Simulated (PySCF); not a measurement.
# C₂H₅BrSi₂: a tour of settings, part 2 of 2

PySCF 2.14.0. Atoms count from 0. The steps go on from the part before.

## 5. NMR shieldings: HCTH407/6-311G**

What the job is given:

```
{"job": {"kind": "nmr", "xc": "HCTH407", "basis": "6-311G**", "pop": false}, "charge": 0, "multiplicity": 1}
Si     2.469016     0.242556     0.265917
C      0.647443     0.039865    -0.010669
C     -0.540548    -0.096614    -0.201194
Si    -2.355440    -0.288054    -0.442475
Br    -3.313667     0.256168     1.499819
H      2.713789     1.640597     0.622564
H      2.860637    -0.671271     1.339763
H      3.127218    -0.106846    -0.995741
H     -2.725315    -1.674980    -0.685694
H     -2.874250     0.663233    -1.414817
```

Method: GIAO HCTH407/6-311G** NMR shielding, non-relativistic, gas phase.

Output:

```text
coarse grid: 42880 points
cycle   1  E = -3233.7184617848  dE = -3.368e+00  |g| = 1.996e+00  |ddm| = 2.785e+00
cycle   2  E = -3233.6450289641  dE =  7.343e-02  |g| = 7.994e-01  |ddm| = 1.222e+00
cycle   3  E = -3233.6422843846  dE =  2.745e-03  |g| = 7.144e-01  |ddm| = 1.374e+00
cycle   4  E = -3233.7623423472  dE = -1.201e-01  |g| = 3.193e-01  |ddm| = 7.351e-01
cycle   5  E = -3233.7839219886  dE = -2.158e-02  |g| = 1.251e-01  |ddm| = 2.623e-01
cycle   6  E = -3233.7880980297  dE = -4.176e-03  |g| = 1.874e-02  |ddm| = 1.033e-01
cycle   7  E = -3233.7882010483  dE = -1.030e-04  |g| = 6.928e-03  |ddm| = 2.979e-02
cycle   8  E = -3233.7882140465  dE = -1.300e-05  |g| = 1.201e-03  |ddm| = 9.554e-03
cycle   9  E = -3233.7882142927  dE = -2.462e-07  |g| = 2.487e-04  |ddm| = 1.301e-03
final grid: 86208 points
cycle  10  E = -3233.7883275423  dE = -1.112e-07  |g| = 3.749e-04  |ddm| = 2.469e-03
cycle  11  E = -3233.7883274555  dE =  8.689e-08  |g| = 7.366e-04  |ddm| = 9.523e-04
cycle  12  E = -3233.7883275499  dE = -9.443e-08  |g| = 2.942e-04  |ddm| = 6.245e-04
cycle  13  E = -3233.7883275719  dE = -2.199e-08  |g| = 2.833e-05  |ddm| = 2.019e-04
cycle  14  E = -3233.7883275721  dE = -1.892e-10  |g| = 6.259e-06  |ddm| = 3.119e-05
converged SCF energy = -3233.7883275721

GIAO shielding tensors (ppm)
atom      isotropic    diamagn.    paramagn.     s11        s22        s33       span
  0 Si     446.459     880.588    -434.129    438.376    440.807    460.194     21.818
  1 C       79.097     264.965    -185.868     -8.223     -3.857    249.371    257.594
  2 C       80.187     265.480    -185.293    -17.714     -3.574    261.847    279.561
  3 Si     394.767     878.446    -483.678    370.714    379.864    433.724     63.010
  4 Br    2644.108    3124.388    -480.281   2415.132   2661.940   2855.250    440.118
  5 H       27.636      29.318      -1.682     24.271     26.330     32.307      8.036
  6 H       27.635      29.322      -1.688     24.268     26.331     32.305      8.037
  7 H       27.649      29.210      -1.561     24.304     26.173     32.472      8.168
  8 H       26.557      28.319      -1.761     22.210     24.996     32.466     10.256
  9 H       26.557      28.319      -1.762     22.211     24.997     32.464     10.253
```

Run time: 19 s. Hardware: 1 thread of Arm Neoverse V1, shared host; peak memory 0.66 GiB.

Key values: δ C1 108.1, C2 107.1, Si3 -49.7, Si0 -101.4, H8 5.49, H5 4.41 ppm (means over like atoms).

## 6. J couplings: HCTH407/cc-pVTZ

Settings changed since step 5:

```diff
@@ -1,2 +1,2 @@
-{"job": {"kind": "nmr", "xc": "HCTH407", "basis": "6-311G**", "pop": false}, "charge": 0, "multiplicity": 1}
+{"job": {"kind": "j", "xc": "HCTH407", "basis": "cc-pVTZ", "scf": {"guess": "huckel", "conv": 1e-11}}, "charge": 0, "multiplicity": 1}
 Si     2.469016     0.242556     0.265917
```

Method: HCTH407/cc-pVTZ indirect spin-spin coupling, non-relativistic, gas phase.

Output:

```text
final grid: 86208 points
cycle   1  E = -3226.7210708079  dE =  5.792e+00  |g| = 3.902e+00  |ddm| = 9.827e+00
cycle   2  E = -3159.7399107785  dE =  6.698e+01  |g| = 1.061e+01  |ddm| = 2.116e+01
cycle   3  E = -3217.9644020564  dE = -5.822e+01  |g| = 4.306e+00  |ddm| = 3.717e+01
cycle   4  E = -3225.8669717503  dE = -7.903e+00  |g| = 4.277e+00  |ddm| = 3.612e+01
cycle   5  E = -3230.2628725655  dE = -4.396e+00  |g| = 3.205e+00  |ddm| = 4.365e+00
cycle   6  E = -3233.2842298067  dE = -3.021e+00  |g| = 1.353e+00  |ddm| = 3.412e+00
cycle   7  E = -3233.7598489453  dE = -4.756e-01  |g| = 5.404e-01  |ddm| = 1.718e+00
cycle   8  E = -3233.8545009523  dE = -9.465e-02  |g| = 3.220e-01  |ddm| = 1.450e+00
cycle   9  E = -3233.8652669918  dE = -1.077e-02  |g| = 2.673e-01  |ddm| = 6.867e-01
cycle  10  E = -3233.8804218903  dE = -1.515e-02  |g| = 1.229e-01  |ddm| = 4.428e-01
cycle  11  E = -3233.8847914987  dE = -4.370e-03  |g| = 1.517e-02  |ddm| = 1.629e-01
cycle  12  E = -3233.8848547211  dE = -6.322e-05  |g| = 5.583e-03  |ddm| = 3.113e-02
cycle  13  E = -3233.8848641283  dE = -9.407e-06  |g| = 1.065e-03  |ddm| = 1.027e-02
cycle  14  E = -3233.8848644382  dE = -3.099e-07  |g| = 2.203e-04  |ddm| = 1.834e-03
cycle  15  E = -3233.8848644506  dE = -1.242e-08  |g| = 3.838e-05  |ddm| = 3.941e-04
cycle  16  E = -3233.8848644510  dE = -3.720e-10  |g| = 1.283e-05  |ddm| = 9.602e-05
cycle  17  E = -3233.8848644510  dE = -7.185e-11  |g| = 1.269e-06  |ddm| = 2.666e-05
cycle  18  E = -3233.8848644510  dE =  6.366e-12  |g| = 6.004e-07  |ddm| = 3.223e-06
converged SCF energy = -3233.8848644510

Indirect spin-spin couplings (Hz)
  i      j    bonds     total        FC       PSO       DSO        SD
  0 Si   1 C    1    -89.757   -90.936     1.899    -0.085    -0.635
  0 Si   2 C    2    -11.718   -10.727    -0.496     0.062    -0.558
  0 Si   3 Si   3      2.409     2.263     0.086    -0.015     0.074
  0 Si   5 H    1   -172.218  -172.700     0.799    -0.134    -0.182
  0 Si   6 H    1   -172.207  -172.689     0.797    -0.134    -0.181
  0 Si   7 H    1   -169.059  -169.503     0.751    -0.134    -0.174
  0 Si   8 H    4      0.587     0.590    -0.088     0.099    -0.014
  0 Si   9 H    4      0.589     0.593    -0.088     0.099    -0.014
  1 C    2 C    1    207.850   203.910     3.809     0.131         -
  1 C    3 Si   2    -15.395   -13.208    -1.386     0.044    -0.844
  1 C    5 H    2     -1.219    -1.075    -0.015    -0.130         -
  1 C    6 H    2     -1.217    -1.073    -0.015    -0.129         -
  1 C    7 H    2     -1.655    -1.522    -0.017    -0.116         -
  1 C    8 H    3      2.149     1.942     0.453    -0.246         -
  1 C    9 H    3      2.140     1.933     0.452    -0.246         -
  2 C    3 Si   1   -101.282  -103.062     2.408    -0.138    -0.490
  2 C    5 H    3      1.308     1.154     0.392    -0.238         -
  2 C    6 H    3      1.299     1.144     0.391    -0.237         -
  2 C    7 H    3      1.309     1.158     0.383    -0.232         -
  2 C    8 H    2      6.485     6.640    -0.054    -0.101         -
  2 C    9 H    2      6.492     6.647    -0.054    -0.100         -
  3 Si   5 H    4      0.863     0.887    -0.085     0.073    -0.012
  3 Si   6 H    4      0.867     0.892    -0.085     0.073    -0.012
  3 Si   7 H    4      0.941     0.982    -0.090     0.064    -0.015
  3 Si   8 H    1   -199.826  -200.108     1.073    -0.410    -0.381
  3 Si   9 H    1   -199.905  -200.190     1.073    -0.410    -0.377
  5 H    6 H    2     -4.038    -2.636     1.002    -2.404         -
  5 H    7 H    2     -4.770    -3.403     0.985    -2.353         -
  5 H    8 H    5      0.651     0.964     0.413    -0.726         -
  5 H    9 H    5      0.480     0.572     0.224    -0.315         -
  6 H    7 H    2     -4.783    -3.414     0.986    -2.354         -
  6 H    8 H    5      0.484     0.575     0.223    -0.314         -
  6 H    9 H    5      0.657     0.969     0.413    -0.726         -
  8 H    9 H    2      6.342     7.525     0.935    -2.118         -
```

Wall time 56 s (1 thread of Arm Neoverse V1, shared host); peak memory 0.74 GiB.

This basis has no tight s functions, so the Fermi-contact terms are rough.

This run: J(C1,C2) 207.8 Hz, J(Si3,H8) -199.9 Hz, J(Si0,H5) -171.2 Hz (means over like pairs).

## 7. Side by side: NMR shifts

Shifts (ppm), means over like atoms, with basis size and wall time:

```
             run     C1     C2    H8    H5    Si3     Si0  functions  time
   PBE0/pcSseg-1  117.8  115.1  5.41  4.27  -47.6   -98.1        148  14 s
HCTH407/6-311G**  108.1  107.1  5.49  4.41  -49.7  -101.4        162  19 s
```

## 8. Side by side: spin-spin couplings

Couplings (Hz), each a mean over the pairs like the one named, with basis size and wall time:

```
               run  C1–C2  Si3–H8  Si0–H5  C2–Si3  Si0–C1  C1–Si3  Si0–C2  functions  time
CAM-B3LYP/def2-SVP  303.8  -222.5  -187.6  -122.8  -101.6   -13.3    -9.3        121  23 s
   HCTH407/cc-pVTZ  207.8  -199.9  -171.2  -101.3   -89.8   -15.4   -11.7        241  56 s
```

## 9. Summary of results

The summary covers parts 1 to 2.

| quantity | value |
| --- | --- |
| 13C shifts against TMS (PBE0/pcSseg-1) | 117.8, 115.1 ppm |
| 1H shifts against TMS (PBE0/pcSseg-1, means over atoms taken as alike) | 5.41, 4.27 ppm |
| 29Si shifts against TMS (PBE0/pcSseg-1) | -47.6, -98.1 ppm |
| 79Br shifts against HBr (PBE0/pcSseg-1) | -97 ppm |
| lowest singlet (PBE0/def2-SVPD) | 5.44 eV (228 nm), f = 0.000 |
| brightest single state of those computed | state 2, 5.67 eV, f = 0.040 |
| lowest triplet | 4.50 eV |
| largest coupling of the table (CAM-B3LYP/def2-SVP) | 1J(C,C) C1–C2, 303.8 Hz |
| range of the shift of C1 | 108.1 to 117.8 ppm |
| range of J(C1,C2), mean over like pairs | 207.8 to 303.8 Hz |

In words: At PBE0/pcSseg-1: Shielding is most anisotropic at Br4 (span 379 ppm, paramagnetic term -406 ppm). The first singlet state (HOMO−2→LUMO 0.50, HOMO−1→LUMO 0.37) lies at 5.44 eV and is dark; of the 6 states computed, the strongest absorption comes from state 2 at 5.67 eV. The lowest triplet lies 0.94 eV below the lowest singlet (triplets in Tamm-Dancoff, singlets in full TDDFT). Of the pairs tabulated at CAM-B3LYP/def2-SVP, C1–C2 couples most strongly (303.8 Hz; Fermi contact 300.2 Hz). Among the atoms with a shift in every run: Across the 2 runs the shift of C1 moves most, between 108.1 (HCTH407/6-311G**) and 117.8 ppm (PBE0/pcSseg-1). The coupling C1–C2, as a mean over pairs of its kind, runs from 207.8 Hz (HCTH407/cc-pVTZ) to 303.8 Hz (CAM-B3LYP/def2-SVP). Spin-orbit coupling is left out, which matters for shieldings and couplings at and beside the heavy atoms. Couplings from bases without tight functions are rough.
